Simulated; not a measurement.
# N on a two-dimensional sheet of SnO of the puckered type: a line through an energy map, part 2 of 3

Aim: follow the energy of N on a two-dimensional sheet of SnO of the puckered type (4 atoms of substrate and one adsorbate in a 1 × 1 cell) along one coordinate, height of N5 above the plane of Sn1, with the other held at position of N5 along the diagonal of the surface cell, from above Sn1 = 2.59 Å.

DFT PBE+D3(BJ), scalar-relativistic, plane waves, PAW.

## (5) Point (2.59 Å, 1.14 Å)

The input, input.yaml:

```yaml
crystal:
  lattice:
    - [3.935969795, 0.0, 0.0]
    - [0.0, 3.3768435155, 0.0]
    - [0.0, 0.0, 19.664022116]
  atoms:
    - { symbol: Sn, position: [0.1287884791, 0.25, 0.3388941528] }
    - { symbol: Sn, position: [0.6287884791, 0.75, 0.2034171837] }
    - { symbol: O, position: [0.4312115209, 0.75, 0.3050244387] }
    - { symbol: O, position: [0.9312115209, 0.25, 0.2372868979] }
    - { symbol: "N", position: [0.6287884791, 0.75, 0.3968680502], spin: 3.0 }
basis:
  ecutwfc: 420
kpoints:
  mp_grid: { grid: [7, 8, 1] }
hamiltonian:
  xc: pbe
  pseudopotentials: { kind: paw, paw: { folder: soft_1 } }
  dispersion: d3bj
scf:
  occupations: { method: gaussian, width: 0.05 }
output:
  forces: true
  eigenvalues: true
  populations: true
magnetization:
  spin_polarized: true
efield:
  axis: 3
  dipole_correction: true
  ramp_width: 0.04
```

Launch:

```bash
> dft run input.yaml --threads 1 --pin off --max-ram 3072MiB --backend cpu --events-out ev --progress --plain --runs-dir out
```

The program printed:

```text
Warning: RAYON_NUM_THREADS=1 ignored (pool sized by the plan → 1); use --threads N
Engine: dft, aarch64-unknown-linux-gnu
Pseudopotentials: kind: paw
Pseudopotential: Sn, paw, valence charge 14, recommended cutoff 420 eV (normal), <dir>
Pseudopotential: O, paw, valence charge 6, recommended cutoff 420 eV (normal), <dir>
Pseudopotential: N, paw, valence charge 5, recommended cutoff 420 eV (normal), <dir>
Functional definition: PBE
  parameter kappa = 0.804
  parameter beta = 0.06672455060314922
  exchange = pbe_x(kappa = kappa, mu = beta*pi^2/3)
  correlation = pbe_c(beta = beta)
Crystal: 5 atoms, lattice volume = 261.358 Å³
Basis set: ecut = 420 eV, 5139 PW (Γ), exchange–correlation on 54×48×270 points (8 copies of the dense FFT grid, shifted against one another)
Bands: 29, of which v1, the nominal top of the filled ones, is band 23 counted from 1 (22 counted from 0)
Symmetry: 2 space group operations
k-points: 20 of 56 (time reversal used)
Non-local potential: Sn, projectors of the file, l = 0: 2, l = 1: 2, l = 2: 2, l = 3: 1
Non-local potential: O, projectors of the file, l = 0: 2, l = 1: 2, l = 2: 1
Non-local potential: N, projectors of the file, l = 0: 2, l = 1: 2, l = 2: 1
PAW form: soft (Blöchl's): semilocal exchange-correlation on the pseudo side does not see the compensation charge
PAW one-centre angular grid: Sn, 590 points (default); XC on 64 Gauss nodes
PAW one-centre angular grid: O, 110 points (default); XC on 64 Gauss nodes
PAW one-centre angular grid: N, 110 points (default); XC on 64 Gauss nodes
Initial density: superposition of atomic densities (neutral atoms: chi_scale 0, normalization atom)
Starting moments: Σ|m| = 3 μB on 1 of 5 sites
Initial wavefunctions: pseudopotential atomic-orbital guess
Functional: x = pbe(κ = 0.804, μ = 0.2195149727645171), c = pbe(β = 0.06672455060314922)
SCF iter   1: F=—  HF=-13565.921484 eV  |F-HF|=—  |Δ(HF+E_count)|=         —  Δρ=3.89e-2 (↑3.89e-2 ↓3.46e-2)  dr2=1.57e1  dr2_m=1.40e-1  M=2.836 μB ∫|m|=2.841 μB  β_m=0.30  ethr=3.10e-3  p=0.000 e·Å  D=1.42e-7 V/Å  ΔV_dip=-0.00 eV  dr2_dipole=3.54e-2  V_vac-E_F(+/−)=6.67/6.67 eV  ⟨swp⟩=7.8  Hψ=5666  notcnv=0
efield: sawtooth ramp at fractional position 0.7801 (placed from the atoms, in the widest stretch of the axis that holds none; the zero of the levels goes with the place), width 0.0400; the density the first Hamiltonian is built on has a dipole p = 0.000 e·Å; the dipole correction subtracts the counter field D = 1.42e-7 V/Å, which shifts the + side's vacuum level by -0.00 eV against the − side's; the planar-averaged density in the ramp window peaks in size at 1.1e-6 e/Å³
preconditioner: auto → Resta (q_TF=auto, 2.035 Å⁻¹)  ε∞=1.8  [insulator: Δε(μ)=0.080 eV  Ē_g=17.285 eV  σ=0.050 eV  W_gap=0.66  n_scr=36 (ndim 8)  ℏωp=15.4 eV  f_vac=0.632  D(μ)=1.04/eV (n_scr^D=4)  ε∞_Penn≈1.8  vacuum switching on, ρ_ref=2.2e-2 e/Å³]
spin=Collinear: Resta preconditioning applied to the charge; magnetization (m = ρ↑ − ρ↓) channel mixes plain (no charge-response kernel on spin).
SCF iter   2: F=—  HF=-13562.370194 eV  |F-HF|=—  |Δ(HF+E_count)|=    3.55e0  Δρ=1.64e-2 (↑1.02e-2 ↓1.64e-2)  dr2=1.09e0  dr2_m=2.09e-1  M=2.625 μB ∫|m|=2.633 μB  β_m=0.30  ethr=3.10e-3  p=-0.065 e·Å  D=-4.52e-2 V/Å  ΔV_dip=0.89 eV  dr2_dipole=3.25e-2  V_vac-E_F(+/−)=5.73/4.84 eV  ⟨swp⟩=3.9  Hψ=2975  notcnv=0  defer=83  κ⁻¹=1.0e0(r=1)
preconditioner: auto → LDOS  [metal: Δε(μ)=0.059 eV  Ē_g=16.895 eV  σ=0.050 eV  W_gap=0.49  n_scr=36 (ndim 8)  ℏωp=15.4 eV  f_vac=0.638  D(μ)=2.95/eV (n_scr^D=8)]
spin=Collinear: LDOS preconditioning applied to the charge; magnetization (m = ρ↑ − ρ↓) channel mixes plain (no charge-response kernel on spin).
SCF iter   3: F=—  HF=-13562.381102 eV  |F-HF|=—  |Δ(HF+E_count)|=   1.09e-2  Δρ=1.52e-2 (↑7.45e-3 ↓1.52e-2)  dr2=9.32e-1  dr2_m=1.81e-1  M=2.311 μB ∫|m|=2.338 μB  β_m=0.30  ethr=2.42e-3  p=-0.074 e·Å  D=-5.10e-2 V/Å  ΔV_dip=1.00 eV  dr2_dipole=6.58e-2  V_vac-E_F(+/−)=5.76/4.76 eV  ⟨swp⟩=2.0  Hψ=1571  notcnv=0  defer=73  κ⁻¹=8.5e-3(r=2)
SCF iter   4: F=—  HF=-13562.459204 eV  |F-HF|=—  |Δ(HF+E_count)|=   7.81e-2  Δρ=1.58e-2 (↑7.01e-3 ↓1.58e-2)  dr2=1.18e0  dr2_m=2.08e-1  M=1.907 μB ∫|m|=1.991 μB  β_m=0.30  ethr=2.07e-3  p=-0.078 e·Å  D=-5.39e-2 V/Å  ΔV_dip=1.06 eV  dr2_dipole=1.33e-1  V_vac-E_F(+/−)=5.85/4.79 eV  ⟨swp⟩=1.3  Hψ=1108  notcnv=0  defer=73  κ⁻¹=8.5e-4(r=3)
SCF iter   5: F=—  HF=-13562.608775 eV  |F-HF|=—  |Δ(HF+E_count)|=   1.50e-1  Δρ=1.73e-2 (↑1.26e-2 ↓1.73e-2)  dr2=1.68e0  dr2_m=2.37e-1  M=1.601 μB ∫|m|=1.724 μB  β_m=0.30  ethr=2.07e-3  p=-0.075 e·Å  D=-5.18e-2 V/Å  ΔV_dip=1.02 eV  dr2_dipole=2.17e-1  V_vac-E_F(+/−)=5.74/4.72 eV  ⟨swp⟩=2.0  Hψ=1294  notcnv=0  defer=73  κ⁻¹=8.4e-4(r=4)
SCF iter   6: F=—  HF=-13562.743125 eV  |F-HF|=—  |Δ(HF+E_count)|=   1.34e-1  Δρ=1.76e-2 (↑1.52e-2 ↓1.76e-2)  dr2=2.14e0  dr2_m=2.08e-1  M=1.428 μB ∫|m|=1.556 μB  β_m=0.30  ethr=2.07e-3  p=-0.069 e·Å  D=-4.78e-2 V/Å  ΔV_dip=0.94 eV  dr2_dipole=2.89e-1  V_vac-E_F(+/−)=5.68/4.74 eV  ⟨swp⟩=1.0  Hψ=1331  notcnv=0  defer=73  κ⁻¹=4.7e-5(r=5)
SCF iter   7: F=—  HF=-13562.874154 eV  |F-HF|=—  |Δ(HF+E_count)|=   1.31e-1  Δρ=1.85e-2 (↑1.81e-2 ↓1.85e-2)  dr2=2.68e0  dr2_m=2.06e-1  M=1.209 μB ∫|m|=1.361 μB  β_m=0.30  ethr=2.07e-3  p=-0.075 e·Å  D=-5.16e-2 V/Å  ΔV_dip=1.01 eV  dr2_dipole=3.22e-1  V_vac-E_F(+/−)=5.65/4.63 eV  ⟨swp⟩=1.1  Hψ=1151  notcnv=0  defer=69  κ⁻¹=3.9e-5(r=6)
SCF iter   8: F=—  HF=-13562.972032 eV  |F-HF|=—  |Δ(HF+E_count)|=   9.79e-2  Δρ=1.96e-2 (↑1.96e-2 ↓1.92e-2)  dr2=3.19e0  dr2_m=1.80e-1  M=1.058 μB ∫|m|=1.221 μB  β_m=0.30  ethr=2.07e-3  p=-0.075 e·Å  D=-5.19e-2 V/Å  ΔV_dip=1.02 eV  dr2_dipole=3.82e-1  V_vac-E_F(+/−)=5.62/4.61 eV  ⟨swp⟩=1.0  Hψ=1182  notcnv=0  defer=69  κ⁻¹=3.4e-5(r=7)
SCF iter   9: F=—  HF=-13563.023744 eV  |F-HF|=—  |Δ(HF+E_count)|=   5.17e-2  Δρ=2.04e-2 (↑2.04e-2 ↓1.85e-2)  dr2=3.25e0  dr2_m=1.49e-1  M=0.912 μB ∫|m|=1.092 μB  β_m=0.30  ethr=2.07e-3  p=-0.076 e·Å  D=-5.29e-2 V/Å  ΔV_dip=1.04 eV  dr2_dipole=3.91e-1  V_vac-E_F(+/−)=5.58/4.54 eV  ⟨swp⟩=1.2  Hψ=1231  notcnv=0  defer=63  κ⁻¹=3.1e-5(r=8)
SCF iter  10: F=—  HF=-13562.944335 eV  |F-HF|=—  |Δ(HF+E_count)|=   7.94e-2  Δρ=1.67e-2 (↑1.67e-2 ↓1.59e-2)  dr2=2.66e0  dr2_m=9.59e-2  M=0.860 μB ∫|m|=1.017 μB  β_m=0.30  ethr=2.07e-3  p=-0.092 e·Å  D=-6.37e-2 V/Å  ΔV_dip=1.25 eV  dr2_dipole=2.93e-1  V_vac-E_F(+/−)=5.44/4.18 eV  ⟨swp⟩=2.1  Hψ=1402  notcnv=0  defer=64  κ⁻¹=1.3e-3(r=8)
SCF iter  11: F=—  HF=-13562.991955 eV  |F-HF|=—  |Δ(HF+E_count)|=   4.76e-2  Δρ=1.78e-2 (↑1.74e-2 ↓1.78e-2)  dr2=3.20e0  dr2_m=1.02e-1  M=0.704 μB ∫|m|=0.869 μB  β_m=0.30  ethr=2.07e-3  p=-0.092 e·Å  D=-6.40e-2 V/Å  ΔV_dip=1.26 eV  dr2_dipole=3.52e-1  V_vac-E_F(+/−)=5.49/4.23 eV  ⟨swp⟩=1.0  Hψ=1174  notcnv=0  defer=64  κ⁻¹=7.1e-4(r=8)
SCF iter  12: F=—  HF=-13562.947114 eV  |F-HF|=—  |Δ(HF+E_count)|=   4.48e-2  Δρ=1.71e-2 (↑1.39e-2 ↓1.71e-2)  dr2=3.00e0  dr2_m=6.21e-2  M=0.684 μB ∫|m|=0.814 μB  β_m=0.30  ethr=2.07e-3  p=-0.106 e·Å  D=-7.35e-2 V/Å  ΔV_dip=1.45 eV  dr2_dipole=3.17e-1  V_vac-E_F(+/−)=5.64/4.19 eV  ⟨swp⟩=2.1  Hψ=1310  notcnv=0  defer=64  κ⁻¹=7.9e-4(r=8)
SCF iter  13: F=—  HF=-13562.961398 eV  |F-HF|=—  |Δ(HF+E_count)|=   1.43e-2  Δρ=1.64e-2 (↑1.39e-2 ↓1.64e-2)  dr2=2.96e0  dr2_m=3.73e-2  M=0.677 μB ∫|m|=0.783 μB  β_m=1.20  ethr=2.07e-3  p=-0.109 e·Å  D=-7.57e-2 V/Å  ΔV_dip=1.49 eV  dr2_dipole=3.05e-1  V_vac-E_F(+/−)=5.69/4.20 eV  ⟨swp⟩=1.1  Hψ=1243  notcnv=0  defer=60
Mixer restart at iter 13: flushing history
spin-set hold released at iteration 13 (site moments contracting): the magnetisation degrees of freedom join the quasi-Newton model from the next iteration; the mixer history was flushed
SCF iter  14: F=—  HF=-13562.778905 eV  |F-HF|=—  |Δ(HF+E_count)|=   1.82e-1  Δρ=1.14e-2 (↑1.02e-2 ↓1.14e-2)  dr2=1.59e0  dr2_m=4.14e-3  M=0.610 μB ∫|m|=0.678 μB  β_m=0.57  ethr=2.07e-3  p=-0.131 e·Å  D=-9.07e-2 V/Å  ΔV_dip=1.78 eV  dr2_dipole=1.48e-1  V_vac-E_F(+/−)=5.80/4.01 eV  ⟨swp⟩=2.0  Hψ=1347  notcnv=0  defer=62
density mixer auto → msr1: a metal under ldos (density of states about μ 0.69 of a free-electron gas's, 36 screened modes)
SCF iter  15: F=—  HF=-13562.546864 eV  |F-HF|=—  |Δ(HF+E_count)|=   2.32e-1  Δρ=3.90e-3 (↑3.90e-3 ↓2.39e-3)  dr2=7.66e-2  dr2_m=1.39e-2  M=0.434 μB ∫|m|=0.538 μB  β_m=0.73  ethr=2.07e-3  p=-0.165 e·Å  D=-1.15e-1 V/Å  ΔV_dip=2.25 eV  dr2_dipole=3.19e-3  V_vac-E_F(+/−)=5.83/3.58 eV  ⟨swp⟩=2.1  Hψ=2004  notcnv=0  defer=75
SCF iter  16: F=—  HF=-13562.571315 eV  |F-HF|=—  |Δ(HF+E_count)|=   2.45e-2  Δρ=2.32e-3 (↑2.32e-3 ↓1.89e-3)  dr2=6.94e-3  dr2_m=8.71e-3  M=0.502 μB ∫|m|=0.598 μB  β_m=0.84  ethr=1.70e-4  p=-0.164 e·Å  D=-1.14e-1 V/Å  ΔV_dip=2.23 eV  dr2_dipole=4.28e-5  V_vac-E_F(+/−)=5.78/3.55 eV  ⟨swp⟩=2.1  Hψ=1869  notcnv=0  defer=77
SCF iter  17: F=—  HF=-13562.585789 eV  |F-HF|=—  |Δ(HF+E_count)|=   1.45e-2  Δρ=3.01e-3 (↑1.94e-3 ↓3.01e-3)  dr2=4.86e-3  dr2_m=1.41e-2  M=0.656 μB ∫|m|=0.731 μB  β_m=0.84  ethr=1.54e-5  p=-0.161 e·Å  D=-1.12e-1 V/Å  ΔV_dip=2.20 eV  dr2_dipole=2.91e-4  V_vac-E_F(+/−)=5.73/3.53 eV  ⟨swp⟩=2.9  Hψ=2303  notcnv=0  defer=77
SCF iter  18: F=—  HF=-13562.602038 eV  |F-HF|=—  |Δ(HF+E_count)|=   1.62e-2  Δρ=2.58e-3 (↑1.59e-3 ↓2.58e-3)  dr2=5.37e-3  dr2_m=9.67e-3  M=0.762 μB ∫|m|=0.832 μB  β_m=0.22  ethr=1.08e-5  p=-0.161 e·Å  D=-1.12e-1 V/Å  ΔV_dip=2.19 eV  dr2_dipole=3.21e-4  V_vac-E_F(+/−)=5.71/3.52 eV  ⟨swp⟩=2.4  Hψ=2208  notcnv=0  defer=76
SCF iter  19: F=—  HF=-13562.612654 eV  |F-HF|=—  |Δ(HF+E_count)|=   1.06e-2  Δρ=9.47e-4 (↑9.47e-4 ↓5.84e-4)  dr2=1.81e-3  dr2_m=1.14e-3  M=0.822 μB ∫|m|=0.896 μB  β_m=0.58  ethr=1.08e-5  p=-0.158 e·Å  D=-1.10e-1 V/Å  ΔV_dip=2.15 eV  dr2_dipole=2.72e-4  V_vac-E_F(+/−)=5.75/3.60 eV  ⟨swp⟩=2.5  Hψ=1859  notcnv=0  defer=71
SCF iter  20: F=—  HF=-13562.608661 eV  |F-HF|=—  |Δ(HF+E_count)|=   3.99e-3  Δρ=1.29e-3 (↑1.03e-3 ↓1.29e-3)  dr2=8.08e-4  dr2_m=2.82e-3  M=1.006 μB ∫|m|=1.084 μB  β_m=0.77  ethr=4.03e-6  p=-0.157 e·Å  D=-1.09e-1 V/Å  ΔV_dip=2.14 eV  dr2_dipole=1.81e-5  V_vac-E_F(+/−)=5.80/3.66 eV  ⟨swp⟩=3.3  Hψ=2304  notcnv=0  defer=71
SCF iter  21: F=—  HF=-13562.612635 eV  |F-HF|=—  |Δ(HF+E_count)|=   3.97e-3  Δρ=5.04e-4 (↑3.39e-4 ↓5.04e-4)  dr2=3.52e-4  dr2_m=3.50e-4  M=0.939 μB ∫|m|=1.016 μB  β_m=0.89  ethr=1.80e-6  p=-0.158 e·Å  D=-1.09e-1 V/Å  ΔV_dip=2.15 eV  dr2_dipole=5.37e-5  V_vac-E_F(+/−)=5.80/3.65 eV  ⟨swp⟩=2.9  Hψ=1952  notcnv=0  defer=71
SCF iter  22: F=—  HF=-13562.613847 eV  |F-HF|=—  |Δ(HF+E_count)|=   1.21e-3  Δρ=5.04e-4 (↑3.64e-4 ↓5.04e-4)  dr2=8.26e-4  dr2_m=3.03e-4  M=0.863 μB ∫|m|=0.948 μB  β_m=0.94  ethr=7.82e-7  p=-0.159 e·Å  D=-1.10e-1 V/Å  ΔV_dip=2.16 eV  dr2_dipole=1.22e-4  V_vac-E_F(+/−)=5.80/3.63 eV  ⟨swp⟩=3.0  Hψ=1799  notcnv=0  defer=71
SCF iter  23: F=—  HF=-13562.613995 eV  |F-HF|=—  |Δ(HF+E_count)|=   1.48e-4  Δρ=2.95e-4 (↑2.68e-4 ↓2.95e-4)  dr2=8.74e-5  dr2_m=1.50e-4  M=0.823 μB ∫|m|=0.910 μB  β_m=0.97  ethr=7.82e-7  p=-0.160 e·Å  D=-1.11e-1 V/Å  ΔV_dip=2.18 eV  dr2_dipole=4.48e-6  V_vac-E_F(+/−)=5.78/3.60 eV  ⟨swp⟩=2.9  Hψ=1731  notcnv=0  defer=71
SCF iter  24: F=—  HF=-13562.614239 eV  |F-HF|=—  |Δ(HF+E_count)|=   2.44e-4  Δρ=1.42e-4 (↑1.42e-4 ↓1.25e-4)  dr2=2.76e-5  dr2_m=3.48e-5  M=0.825 μB ∫|m|=0.915 μB  β_m=0.96  ethr=1.94e-7  p=-0.160 e·Å  D=-1.11e-1 V/Å  ΔV_dip=2.18 eV  dr2_dipole=4.41e-8  V_vac-E_F(+/−)=5.78/3.60 eV  ⟨swp⟩=2.5  Hψ=1935  notcnv=0  defer=71
SCF iter  25: F=—  HF=-13562.614181 eV  |F-HF|=—  |Δ(HF+E_count)|=   5.73e-5  Δρ=3.53e-4 (↑1.97e-4 ↓3.53e-4)  dr2=2.96e-4  dr2_m=1.38e-4  M=0.816 μB ∫|m|=0.910 μB  β_m=0.85  ethr=6.14e-8  p=-0.161 e·Å  D=-1.12e-1 V/Å  ΔV_dip=2.20 eV  dr2_dipole=4.74e-5  V_vac-E_F(+/−)=5.77/3.58 eV  ⟨swp⟩=3.5  Hψ=2434  notcnv=0  defer=71  recentre
SCF iter  26: F=—  HF=-13562.614284 eV  |F-HF|=—  |Δ(HF+E_count)|=   1.02e-4  Δρ=7.84e-5 (↑4.75e-5 ↓7.84e-5)  dr2=1.17e-5  dr2_m=7.64e-6  M=0.825 μB ∫|m|=0.918 μB  β_m=0.93  ethr=6.14e-8  p=-0.161 e·Å  D=-1.11e-1 V/Å  ΔV_dip=2.19 eV  dr2_dipole=1.66e-6  V_vac-E_F(+/−)=5.78/3.59 eV  ⟨swp⟩=2.8  Hψ=1754  notcnv=0  defer=71
SCF iter  27: F=—  HF=-13562.614290 eV  |F-HF|=—  |Δ(HF+E_count)|=   6.41e-6  Δρ=4.46e-5 (↑2.30e-5 ↓4.46e-5)  dr2=4.05e-6  dr2_m=2.28e-6  M=0.826 μB ∫|m|=0.920 μB  β_m=0.96  ethr=2.60e-8  p=-0.161 e·Å  D=-1.11e-1 V/Å  ΔV_dip=2.19 eV  dr2_dipole=6.85e-7  V_vac-E_F(+/−)=5.78/3.59 eV  ⟨swp⟩=2.0  Hψ=1569  notcnv=0  defer=71
SCF iter  28: F=—  HF=-13562.614293 eV  |F-HF|=—  |Δ(HF+E_count)|=   2.40e-6  Δρ=5.37e-6 (↑5.37e-6 ↓4.82e-6)  dr2=1.05e-7  dr2_m=3.76e-8  M=0.828 μB ∫|m|=0.921 μB  β_m=0.89  ethr=2.22e-10  p=-0.160 e·Å  D=-1.11e-1 V/Å  ΔV_dip=2.18 eV  dr2_dipole=1.91e-10  V_vac-E_F(+/−)=5.78/3.59 eV  ⟨swp⟩=14.1  Hψ=7106  notcnv=0
SCF iter  29: F=—  HF=-13562.614293 eV  |F-HF|=—  |Δ(HF+E_count)|=   9.31e-8  Δρ=1.74e-6 (↑1.74e-6 ↓1.64e-6)  dr2=1.68e-8  dr2_m=4.28e-9  M=0.828 μB ∫|m|=0.921 μB  β_m=0.89  ethr=2.22e-10  p=-0.160 e·Å  D=-1.11e-1 V/Å  ΔV_dip=2.18 eV  dr2_dipole=1.04e-11  V_vac-E_F(+/−)=5.78/3.60 eV  ⟨swp⟩=7.0  Hψ=4883  notcnv=0
SCF iter  30: F=—  HF=-13562.614293 eV  |F-HF|=—  |Δ(HF+E_count)|=  7.06e-10  Δρ=1.20e-6 (↑1.20e-6 ↓1.01e-6)  dr2=4.97e-9  dr2_m=1.59e-9  M=0.828 μB ∫|m|=0.921 μB  β_m=0.93  ethr=3.72e-11  p=-0.160 e·Å  D=-1.11e-1 V/Å  ΔV_dip=2.18 eV  dr2_dipole=8.89e-12  V_vac-E_F(+/−)=5.78/3.60 eV  ⟨swp⟩=5.2  Hψ=3846  notcnv=0
SCF iter  31: F=-13562.614293 eV  HF=-13562.614293 eV  |F-HF|=2.04e-9  |Δ(HF+E_count)|=   5.34e-9  Δρ=4.47e-7 (↑4.35e-7 ↓4.47e-7)  dr2=8.57e-10  dr2_m=1.59e-10  M=0.828 μB ∫|m|=0.921 μB  ethr=1.10e-11  p=-0.160 e·Å  D=-1.11e-1 V/Å  ΔV_dip=2.18 eV  dr2_dipole=2.93e-14  V_vac-E_F(+/−)=5.78/3.59 eV  ⟨swp⟩=4.8  Hψ=3582  notcnv=0
SCF 1 converged in 31 iterations: F = -13562.614293 eV  dr2 = 8.57e-10
SCF converged after 31 iterations
Magnetization: 0.8276 μB (22.9138 up, 22.0862 down)
Absolute magnetization: 0.9229 μB (∫|ρ↑−ρ↓|, with the PAW one-centre terms)
Spin contamination: 0.0850 ħ² per cell (⟨S²⟩ above its minimum at these occupations)
Per-site moments (μB) at R_I (Å): [(0.016547504572743843, 0.8844045710257744), (0.0038773329004265665, 0.8844045717816779), (0.019055604883260937, 0.8111096704476756), (0.015415341556326982, 0.8844045710257744), (0.5635923129569769, 0.8111096704476756)]
Free energy (F): -13562.614293 eV
Harris-Foulkes:  -13562.614293 eV  (|F-HF|=2.04e-9)
Internal energy: -13562.611757 eV  (E = F + TS)
E sigma→0 (E₀):  -13562.613025 eV
Entropy (-TS):   -0.002536 eV (-0.507 meV/atom)
Fermi energy:    -0.436465 eV
Dipole field:    D = -0.111036 V/Å  (p = -0.160375 e·Å, saw-weighted, corrected)
Work function:   Φ+ = 5.7783 eV   Φ− = 3.5950 eV
Levels:          The Fermi level and band energies are counted from a zero that moves with the ramp; work functions are not
--- Per-component energies (eV) ---
  E_band       = -639.570305
  E_kinetic    = 785.969871
  E_local      = -28237.798331  (includes V_loc(G=0)·N_el)
  E_nonlocal   = 432.473917
  E_hartree    = 13771.381486
  E_xc         = -449.133490
  E_vxc        = -411.177447  (∫ρ·V_xc dr)
  E_paw        = -9189.646329  (= ΣΔE_a)
  E_vpaw       = -750.345915  (= ΣTr[D̂ρ^β])
  E_aug_tail   = 0.002722  (compensation charges beyond the density's cutoff)
  E_efield     = 0.008904  (sawtooth field / dipole correction)
  E_vefield    = -1.457853  (∫n·V_field dr)
  E_ewald      = 9324.877326
  E_disp       = -0.747833  (pairwise vdW)
  E_smearing   = -0.002536  (= −TS)
  E_closure    = 0.000000  (closes the sum)
  Σ components = -13562.614293   (vs F -13562.614293, Δ=0.00e0)
--- Forces (eV/Å), atoms counted from 1 ---
  atom   1  Sn    -0.79243501     0.00000000     2.52130754
  atom   2  Sn     0.19841810     0.00000000    -0.10287464
  atom   3  O      0.14894395     0.00000000    -0.52214306
  atom   4  O     -0.04703132     0.00000000    -0.30432242
  atom   5  N      0.49210948     0.00000000    -1.59198506
  max |Σ_I F_I| component: 1.76e-5 eV/Å
--- Band table (eV; the first three rows and the last of 40) ---
  k-point 0 ↑: bands = ["-22.7082", "-22.3889", "-22.3250", "-22.2479", "-22.2319", "-22.1810", "-22.0233", "-21.9888", "-21.9284", "-21.9236", "-20.6747", "-18.8043", "-13.7103", "-8.8482", "-6.3751", "-6.0658", "-5.6944", "-5.2130", "-4.3826", "-3.9467", "-2.5737", "-1.4710", "-1.3221", "-0.4658", "1.7595", "2.5725", "3.3532", "3.8687", "4.9317"]
  k-point 1 ↑: bands = ["-22.7006", "-22.3865", "-22.3498", "-22.2524", "-22.2423", "-22.1665", "-22.0309", "-22.0074", "-21.9362", "-21.9262", "-20.5239", "-18.7902", "-13.6607", "-8.8801", "-6.6784", "-6.0291", "-5.8473", "-5.2790", "-4.2303", "-3.8155", "-2.6540", "-1.7787", "-1.0107", "-0.4016", "1.9187", "2.9199", "3.4614", "3.9735", "4.7658"]
  k-point 2 ↑: bands = ["-22.6882", "-22.4646", "-22.3422", "-22.2827", "-22.2280", "-22.1634", "-22.0507", "-21.9921", "-21.9571", "-21.9209", "-20.1607", "-18.7835", "-13.5364", "-8.9842", "-7.4860", "-6.0227", "-5.8478", "-5.2488", "-4.1883", "-3.3392", "-2.9971", "-1.9944", "-0.5909", "-0.2787", "2.1864", "2.7181", "3.6790", "4.0805", "4.5179"]
  k-point 19 ↓: bands = ["-22.6935", "-22.6670", "-22.3112", "-22.2837", "-22.2215", "-22.1711", "-22.0092", "-21.9643", "-21.9175", "-21.8921", "-19.2794", "-18.8053", "-12.2735", "-8.7436", "-8.6594", "-6.0527", "-5.8546", "-5.3430", "-4.8437", "-2.7825", "-2.5927", "-1.5209", "-1.0837", "0.8042", "1.7126", "2.2994", "4.0509", "4.5472", "5.3075"]
--- Löwdin populations: 5 sites ---
  site symbol       q [e]    m [muB]
     0     Sn     12.9064     0.0056
     1     Sn     13.1724     0.0391
     2      O      6.6324     0.0187
     3      O      6.7800     0.0158
     4      N      5.3546     0.7488
  spilling = 0.003427 (of n_electrons = 45.000000)
```

Run time: 76 s. Hardware: 1 thread of Arm Neoverse V2, shared host; peak memory 0.53 GiB.

From the log: work function 5.78 eV (top face), 3.59 eV (bottom face); dipole along +c -0.160 e·Å per cell.

(Part 2 of 3 ends here.)
